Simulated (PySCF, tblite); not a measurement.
# AsH₂LiS₂+ (doublet), an adsorbate on a surface model (AsS unit): infrared bands, interaction energy and EPR parameters, part 2 of 3

tblite 0.8.0 and PySCF 2.14.0. Atoms count from 0, parts from 1. Earlier steps stand in the parts before.

## Step 6: EPR parameters: HF/def2-TZVP-core+pcH-1

Job settings and geometry (Å):

```
{"job": {"kind": "epr", "basis": "pcH-1", "xc": "HF"}, "charge": 1, "multiplicity": 2, "parts": [{"atoms": "0-4", "charge": 0, "multiplicity": 2}, {"atoms": "5-5", "charge": 1, "multiplicity": 1}]}
S     -0.832080     1.056440    -0.066393
As     0.966427    -0.258008     0.023187
S     -0.308682    -2.068495     0.253345
H     -0.428647     2.089017     0.665198
H      0.347802    -2.943221    -0.499501
Li    -2.471664    -0.809977     0.229597
```

Level: UKS HF, def2-TZVP-core on As Li, pcH-1 on H S, non-relativistic, mean-field spin-orbit, GIAO.

Log:

```text
UKS, final grid
  cycle   1  E = -3037.64676698  |g| = 8.52e-01
  cycle   2  E = -3037.70137455  |g| = 2.64e-01
  cycle   3  E = -3037.71254617  |g| = 9.29e-02
  cycle   4  E = -3037.71484773  |g| = 1.80e-02
  cycle   5  E = -3037.71552944  |g| = 6.53e-03
  cycle   6  E = -3037.71563585  |g| = 2.84e-03
  cycle   7  E = -3037.71565961  |g| = 1.06e-03
  cycle   8  E = -3037.71566274  |g| = 3.69e-04
  cycle   9  E = -3037.71566309  |g| = 1.54e-04
  cycle  10  E = -3037.71566315  |g| = 6.60e-05
  cycle  11  E = -3037.71566317  |g| = 2.63e-05
  cycle  12  E = -3037.71566317  |g| = 1.14e-05
  cycle  13  E = -3037.71566317  |g| = 5.70e-06
E = -3037.71566317 Eh   <S^2> = 0.7671 (exact 0.7500)
g shifts (ppm)      1          2          3
  rmc          -199       -199       -199
  gc            -24         66         55
  oz_so       -1270       3948      41843
  total       -1491       3815      41701
hyperfine (MHz)  atom isotope    a_iso     a_fc   dipolar eigenvalues
    0   33S       8.78       7.50     -9.47     -5.37     14.83
    1  75As     196.13     241.05   -312.47   -267.88    580.35
    2   33S       9.36       8.05     -9.72     -5.64     15.36
    3    1H      16.61      16.40     -2.57     -1.46      4.02
    4    1H      15.06      14.84     -2.52     -1.48      4.00
    5   7Li      -0.87      -0.91     -0.60     -0.44      1.04

== part 1 alone, relaxed ==
UKS, final grid
  cycle   1  E = -3030.37082244  |g| = 8.44e-01
  cycle   2  E = -3030.41618509  |g| = 2.57e-01
  cycle   3  E = -3030.42706893  |g| = 9.47e-02
  cycle   4  E = -3030.42939509  |g| = 1.78e-02
  cycle   5  E = -3030.43010241  |g| = 6.37e-03
  cycle   6  E = -3030.43021475  |g| = 2.98e-03
  cycle   7  E = -3030.43024025  |g| = 1.22e-03
  cycle   8  E = -3030.43024435  |g| = 3.89e-04
  cycle   9  E = -3030.43024467  |g| = 1.56e-04
  cycle  10  E = -3030.43024473  |g| = 7.36e-05
  cycle  11  E = -3030.43024475  |g| = 4.37e-05
  cycle  12  E = -3030.43024476  |g| = 2.16e-05
  cycle  13  E = -3030.43024476  |g| = 9.51e-06
  cycle  14  E = -3030.43024476  |g| = 3.58e-06
E = -3030.43024476 Eh   <S^2> = 0.7671 (exact 0.7500)
g shifts (ppm)      1          2          3
  rmc          -206       -206       -206
  gc            -27         60         55
  oz_so          20      14761      45927
  total        -213      14616      45777
hyperfine (MHz)  atom isotope    a_iso     a_fc   dipolar eigenvalues
    0   33S      15.23      13.45    -13.13     -7.92     21.05
    1  75As     223.81     262.95   -294.74   -254.28    549.02
    2   33S      16.80      15.09    -13.09     -7.46     20.55
    3    1H      -5.14      -5.49     -1.84     -1.53      3.37
    4    1H      -0.48      -0.81     -1.75     -1.30      3.04
```

It took 1.9 min on 1 thread of Intel Xeon Platinum 8259CL at 2.50GHz, shared host; peak memory 0.79 GiB.

In short: g(iso) 2.01699.

## Step 7: Counterpoise and decomposition: LDA/aug-pcseg-1

Job settings and geometry (Å):

```
{"job": {"kind": "inter", "xc": "LDA", "basis": "aug-pcseg-1"}, "charge": 1, "multiplicity": 2, "parts": [{"atoms": "0-4", "charge": 0, "multiplicity": 2}, {"atoms": "5-5", "charge": 1, "multiplicity": 1}]}
S     -0.832080     1.056440    -0.066393
As     0.966427    -0.258008     0.023187
S     -0.308682    -2.068495     0.253345
H     -0.428647     2.089017     0.665198
H      0.347802    -2.943221    -0.499501
Li    -2.471664    -0.809977     0.229597
```

Level: LDA/aug-pcseg-1 interaction energy, counterpoise and uncorrected, gas phase.

Log:

```text
part 1, own basis, geometry of the cluster
coarse grid: 24912 points
cycle   1  E = -3027.1903100315  dE = -5.699e-01  |g| = 1.746e-01  |ddm| = 2.252e+00
cycle   2  E = -3027.1217672389  dE =  6.854e-02  |g| = 3.530e-01  |ddm| = 8.800e-01
cycle   3  E = -3027.2058621279  dE = -8.409e-02  |g| = 7.047e-02  |ddm| = 6.428e-01
cycle   4  E = -3027.2098963614  dE = -4.034e-03  |g| = 2.712e-02  |ddm| = 2.037e-01
cycle   5  E = -3027.2104013116  dE = -5.050e-04  |g| = 4.596e-03  |ddm| = 5.574e-02
cycle   6  E = -3027.2104187976  dE = -1.749e-05  |g| = 8.638e-04  |ddm| = 9.951e-03
cycle   7  E = -3027.2104192856  dE = -4.880e-07  |g| = 3.059e-04  |ddm| = 2.292e-03
final grid: 47312 points
cycle   8  E = -3027.2104275943  dE =  2.082e-07  |g| = 6.032e-04  |ddm| = 1.902e-03
cycle   9  E = -3027.2104260779  dE =  1.516e-06  |g| = 1.498e-03  |ddm| = 3.759e-03
cycle  10  E = -3027.2104278848  dE = -1.807e-06  |g| = 1.079e-04  |ddm| = 2.700e-03
cycle  11  E = -3027.2104278929  dE = -8.042e-09  |g| = 2.715e-05  |ddm| = 2.309e-04
cycle  12  E = -3027.2104278935  dE = -6.357e-10  |g| = 3.207e-06  |ddm| = 5.095e-05
converged SCF energy = -3027.2104278935

part 2, own basis, geometry of the cluster
coarse grid: 1080 points
cycle   1  E = -7.1419628065  dE =  1.893e-01  |g| = 3.159e-02  |ddm| = 6.245e-01
cycle   2  E = -7.1422034052  dE = -2.406e-04  |g| = 1.077e-03  |ddm| = 4.445e-02
cycle   3  E = -7.1422036874  dE = -2.822e-07  |g| = 1.231e-06  |ddm| = 1.332e-03
final grid: 10848 points
cycle   4  E = -7.1386623784  dE = -3.062e-07  |g| = 3.701e-05  |ddm| = 1.275e-03
cycle   5  E = -7.1386623787  dE = -3.330e-10  |g| = 1.226e-06  |ddm| = 4.771e-05
converged SCF energy = -7.1386623787

part 1, own basis, relaxed alone
coarse grid: 24912 points
cycle   1  E = -3027.1943362591  dE = -5.597e-01  |g| = 1.545e-01  |ddm| = 2.251e+00
cycle   2  E = -3027.1684980483  dE =  2.584e-02  |g| = 2.450e-01  |ddm| = 7.038e-01
cycle   3  E = -3027.2060694037  dE = -3.757e-02  |g| = 6.532e-02  |ddm| = 4.808e-01
cycle   4  E = -3027.2094719309  dE = -3.403e-03  |g| = 2.206e-02  |ddm| = 1.725e-01
cycle   5  E = -3027.2098156039  dE = -3.437e-04  |g| = 3.826e-03  |ddm| = 4.460e-02
cycle   6  E = -3027.2098246862  dE = -9.082e-06  |g| = 1.843e-03  |ddm| = 9.225e-03
final grid: 47312 points
cycle   7  E = -3027.2097848917  dE =  1.209e-05  |g| = 4.242e-03  |ddm| = 1.106e-02
cycle   8  E = -3027.2097094373  dE =  7.545e-05  |g| = 1.047e-02  |ddm| = 2.618e-02
cycle   9  E = -3027.2097996069  dE = -9.017e-05  |g| = 5.727e-04  |ddm| = 1.865e-02
cycle  10  E = -3027.2097998500  dE = -2.431e-07  |g| = 6.751e-05  |ddm| = 1.072e-03
cycle  11  E = -3027.2097998532  dE = -3.145e-09  |g| = 2.452e-05  |ddm| = 1.489e-04
cycle  12  E = -3027.2097998535  dE = -3.856e-10  |g| = 5.747e-06  |ddm| = 5.204e-05
converged SCF energy = -3027.2097998535

part 2, own basis, relaxed alone: E = -7.1386623787 (as before)

cluster
final grid: 58160 points
cycle   1  E = -3034.3360518908  dE =  2.093e-02  |g| = 2.857e-01  |ddm| = 1.172e+00
cycle   2  E = -3034.1068243784  dE =  2.292e-01  |g| = 6.175e-01  |ddm| = 1.580e+00
cycle   3  E = -3034.3913899174  dE = -2.846e-01  |g| = 1.178e-01  |ddm| = 1.108e+00
cycle   4  E = -3034.4014061049  dE = -1.002e-02  |g| = 2.401e-02  |ddm| = 2.839e-01
cycle   5  E = -3034.4017868007  dE = -3.807e-04  |g| = 9.496e-03  |ddm| = 6.267e-02
cycle   6  E = -3034.4018503865  dE = -6.359e-05  |g| = 6.686e-04  |ddm| = 1.985e-02
cycle   7  E = -3034.4018504374  dE = -5.091e-08  |g| = 5.923e-04  |ddm| = 2.406e-03
cycle   8  E = -3034.4018506977  dE = -2.603e-07  |g| = 1.725e-04  |ddm| = 1.294e-03
cycle   9  E = -3034.4018507209  dE = -2.319e-08  |g| = 2.767e-05  |ddm| = 3.747e-04
cycle  10  E = -3034.4018507214  dE = -5.666e-10  |g| = 9.961e-06  |ddm| = 6.981e-05
converged SCF energy = -3034.4018507214

part 1 in the basis of the cluster
final grid: 58160 points
cycle   1  E = -3027.2106138851  dE = -2.062e-04  |g| = 4.543e-04  |ddm| = 2.286e-01
cycle   2  E = -3027.2106138171  dE =  6.800e-08  |g| = 5.432e-04  |ddm| = 3.155e-03
cycle   3  E = -3027.2106139776  dE = -1.605e-07  |g| = 2.730e-04  |ddm| = 1.325e-03
cycle   4  E = -3027.2106140347  dE = -5.714e-08  |g| = 4.588e-05  |ddm| = 5.406e-04
cycle   5  E = -3027.2106140362  dE = -1.447e-09  |g| = 1.457e-05  |ddm| = 1.102e-04
cycle   6  E = -3027.2106140363  dE = -1.269e-10  |g| = 1.854e-06  |ddm| = 3.270e-05
converged SCF energy = -3027.2106140363

part 2 in the basis of the cluster
final grid: 58160 points
cycle   1  E = -7.1388878289  dE = -2.256e-04  |g| = 1.988e-03  |ddm| = 1.838e-01
cycle   2  E = -7.1388885552  dE = -7.263e-07  |g| = 1.620e-04  |ddm| = 1.063e-02
cycle   3  E = -7.1388885599  dE = -4.754e-09  |g| = 1.731e-07  |ddm| = 8.521e-04
cycle   4  E = -7.1388885599  dE = -2.132e-14  |g| = 3.512e-09  |ddm| = 7.199e-07
converged SCF energy = -7.1388885599

Interaction energy (kcal/mol)
  counterpoise      -32.849
  uncorrected       -33.120
  dispersion part     0.000
  deformation        -0.394
  binding           -33.243

Decomposition of the uncorrected value (kcal/mol)
  electrostatic     -12.656
  Pauli               7.689
  orbital           -28.154
  dispersion          0.000

Charge of each part in the cluster: 0.032 0.968
```

It took 21 s on 1 thread of Intel Xeon Platinum 8259CL at 2.50GHz, shared host; peak memory 0.31 GiB.

In short: -32.85 kcal/mol with counterpoise, basis-set superposition error 0.27.

## Step 8: Interaction energy: r2SCAN/cc-pVTZ

Job settings and geometry (Å):

```
{"job": {"kind": "inter", "xc": "r2SCAN", "basis": "cc-pVTZ"}, "charge": 1, "multiplicity": 2, "parts": [{"atoms": "0-4", "charge": 0, "multiplicity": 2}, {"atoms": "5-5", "charge": 1, "multiplicity": 1}]}
S     -0.832080     1.056440    -0.066393
As     0.966427    -0.258008     0.023187
S     -0.308682    -2.068495     0.253345
H     -0.428647     2.089017     0.665198
H      0.347802    -2.943221    -0.499501
Li    -2.471664    -0.809977     0.229597
```

Level: r2SCAN/cc-pVTZ interaction energy, counterpoise and uncorrected, gas phase.

Log:

```text
part 1, own basis, geometry of the cluster
coarse grid: 24912 points
cycle   1  E = -3033.4717082248  dE = -5.234e-01  |g| = 2.576e-01  |ddm| = 2.699e+00
cycle   2  E = -3033.4172981821  dE =  5.441e-02  |g| = 3.870e-01  |ddm| = 8.484e-01
cycle   3  E = -3033.4882293409  dE = -7.093e-02  |g| = 1.008e-01  |ddm| = 6.507e-01
cycle   4  E = -3033.4959748767  dE = -7.746e-03  |g| = 2.167e-02  |ddm| = 2.057e-01
cycle   5  E = -3033.4962870730  dE = -3.122e-04  |g| = 9.635e-03  |ddm| = 4.105e-02
cycle   6  E = -3033.4963445290  dE = -5.746e-05  |g| = 2.553e-03  |ddm| = 1.810e-02
cycle   7  E = -3033.4963492956  dE = -4.767e-06  |g| = 7.634e-04  |ddm| = 6.105e-03
final grid: 47312 points
cycle   8  E = -3033.4952302078  dE = -8.260e-07  |g| = 1.571e-03  |ddm| = 6.544e-03
cycle   9  E = -3033.4952280696  dE =  2.138e-06  |g| = 2.439e-03  |ddm| = 4.862e-03
cycle  10  E = -3033.4952309986  dE = -2.929e-06  |g| = 5.028e-04  |ddm| = 3.792e-03
cycle  11  E = -3033.4952311720  dE = -1.735e-07  |g| = 9.884e-05  |ddm| = 9.152e-04
cycle  12  E = -3033.4952311782  dE = -6.135e-09  |g| = 4.445e-05  |ddm| = 2.014e-04
cycle  13  E = -3033.4952311796  dE = -1.487e-09  |g| = 1.817e-05  |ddm| = 1.347e-04
cycle  14  E = -3033.4952311799  dE = -2.237e-10  |g| = 7.715e-06  |ddm| = 4.671e-05
converged SCF energy = -3033.4952311799

part 2, own basis, geometry of the cluster
coarse grid: 5088 points
cycle   1  E = -7.2811465396  dE =  1.825e-01  |g| = 2.385e-02  |ddm| = 1.281e+00
cycle   2  E = -7.2812622966  dE = -1.158e-04  |g| = 4.113e-03  |ddm| = 8.379e-02
cycle   3  E = -7.2812640818  dE = -1.785e-06  |g| = 3.201e-04  |ddm| = 3.557e-02
final grid: 10848 points
cycle   4  E = -7.2812639726  dE = -2.070e-08  |g| = 5.509e-05  |ddm| = 1.169e-03
cycle   5  E = -7.2812639730  dE = -3.190e-10  |g| = 7.259e-06  |ddm| = 5.129e-04
converged SCF energy = -7.2812639730

part 1, own basis, relaxed alone
coarse grid: 24912 points
cycle   1  E = -3033.4766477855  dE = -5.140e-01  |g| = 2.420e-01  |ddm| = 2.715e+00
cycle   2  E = -3033.4558105777  dE =  2.084e-02  |g| = 3.003e-01  |ddm| = 7.092e-01
cycle   3  E = -3033.4908690957  dE = -3.506e-02  |g| = 8.751e-02  |ddm| = 4.875e-01
cycle   4  E = -3033.4964823387  dE = -5.613e-03  |g| = 1.899e-02  |ddm| = 1.761e-01
cycle   5  E = -3033.4967412608  dE = -2.589e-04  |g| = 7.023e-03  |ddm| = 3.469e-02
cycle   6  E = -3033.4967677369  dE = -2.648e-05  |g| = 3.501e-03  |ddm| = 1.653e-02
cycle   7  E = -3033.4967754288  dE = -7.692e-06  |g| = 1.547e-03  |ddm| = 8.404e-03
final grid: 47312 points
cycle   8  E = -3033.4955769115  dE =  3.183e-06  |g| = 2.976e-03  |ddm| = 9.195e-03
cycle   9  E = -3033.4955582037  dE =  1.871e-05  |g| = 5.921e-03  |ddm| = 1.496e-02
cycle  10  E = -3033.4955829922  dE = -2.479e-05  |g| = 2.823e-04  |ddm| = 1.007e-02
cycle  11  E = -3033.4955830376  dE = -4.538e-08  |g| = 1.250e-04  |ddm| = 5.669e-04
cycle  12  E = -3033.4955830473  dE = -9.767e-09  |g| = 4.234e-05  |ddm| = 2.343e-04
cycle  13  E = -3033.4955830485  dE = -1.207e-09  |g| = 1.731e-05  |ddm| = 1.118e-04
cycle  14  E = -3033.4955830488  dE = -2.083e-10  |g| = 4.270e-06  |ddm| = 4.564e-05
converged SCF energy = -3033.4955830488

part 2, own basis, relaxed alone: E = -7.2812639730 (as before)

cluster
final grid: 58160 points
cycle   1  E = -3040.7710356566  dE =  1.305e-02  |g| = 2.747e-01  |ddm| = 1.586e+00
cycle   2  E = -3040.6487321886  dE =  1.223e-01  |g| = 5.004e-01  |ddm| = 1.246e+00
cycle   3  E = -3040.8219497640  dE = -1.732e-01  |g| = 8.564e-02  |ddm| = 8.325e-01
cycle   4  E = -3040.8262375873  dE = -4.288e-03  |g| = 1.727e-02  |ddm| = 1.541e-01
cycle   5  E = -3040.8264079338  dE = -1.703e-04  |g| = 6.815e-03  |ddm| = 3.168e-02
cycle   6  E = -3040.8264378785  dE = -2.994e-05  |g| = 5.201e-04  |ddm| = 1.074e-02
cycle   7  E = -3040.8264382102  dE = -3.316e-07  |g| = 2.015e-04  |ddm| = 2.238e-03
cycle   8  E = -3040.8264382282  dE = -1.802e-08  |g| = 1.583e-04  |ddm| = 7.147e-04
cycle   9  E = -3040.8264382445  dE = -1.637e-08  |g| = 5.521e-05  |ddm| = 3.625e-04
cycle  10  E = -3040.8264382468  dE = -2.236e-09  |g| = 1.259e-05  |ddm| = 1.229e-04
cycle  11  E = -3040.8264382469  dE = -1.241e-10  |g| = 5.352e-06  |ddm| = 3.641e-05
converged SCF energy = -3040.8264382469

part 1 in the basis of the cluster
final grid: 58160 points
cycle   1  E = -3033.4959294289  dE = -7.081e-04  |g| = 1.845e-03  |ddm| = 2.512e-01
cycle   2  E = -3033.4959279496  dE =  1.479e-06  |g| = 2.553e-03  |ddm| = 1.002e-02
cycle   3  E = -3033.4959318597  dE = -3.910e-06  |g| = 7.395e-04  |ddm| = 4.858e-03
cycle   4  E = -3033.4959321810  dE = -3.213e-07  |g| = 3.235e-04  |ddm| = 1.497e-03
cycle   5  E = -3033.4959322352  dE = -5.426e-08  |g| = 7.233e-05  |ddm| = 4.882e-04
cycle   6  E = -3033.4959322385  dE = -3.228e-09  |g| = 2.111e-05  |ddm| = 1.182e-04
cycle   7  E = -3033.4959322388  dE = -3.374e-10  |g| = 4.179e-06  |ddm| = 5.132e-05
converged SCF energy = -3033.4959322388

part 2 in the basis of the cluster
final grid: 58160 points
cycle   1  E = -7.2813224538  dE = -5.849e-05  |g| = 4.240e-03  |ddm| = 1.326e-01
cycle   2  E = -7.2813236208  dE = -1.167e-06  |g| = 8.148e-05  |ddm| = 9.178e-03
cycle   3  E = -7.2813236216  dE = -7.783e-10  |g| = 5.768e-06  |ddm| = 5.846e-04
converged SCF energy = -7.2813236216

Interaction energy (kcal/mol)
  counterpoise      -30.862
  uncorrected       -31.346
  dispersion part     0.000
  deformation         0.221
  binding           -30.642

Decomposition of the uncorrected value (kcal/mol)
  electrostatic     -13.866
  Pauli               9.100
  orbital           -26.579
  dispersion          0.000

Charge of each part in the cluster: 0.026 0.974
```

Wall time 86 s (1 thread of Intel Xeon Platinum 8259CL at 2.50GHz, shared host); peak memory 0.52 GiB.

Counterpoise interaction energy: -30.86 kcal/mol.

(Part 2 of 3 ends here.)
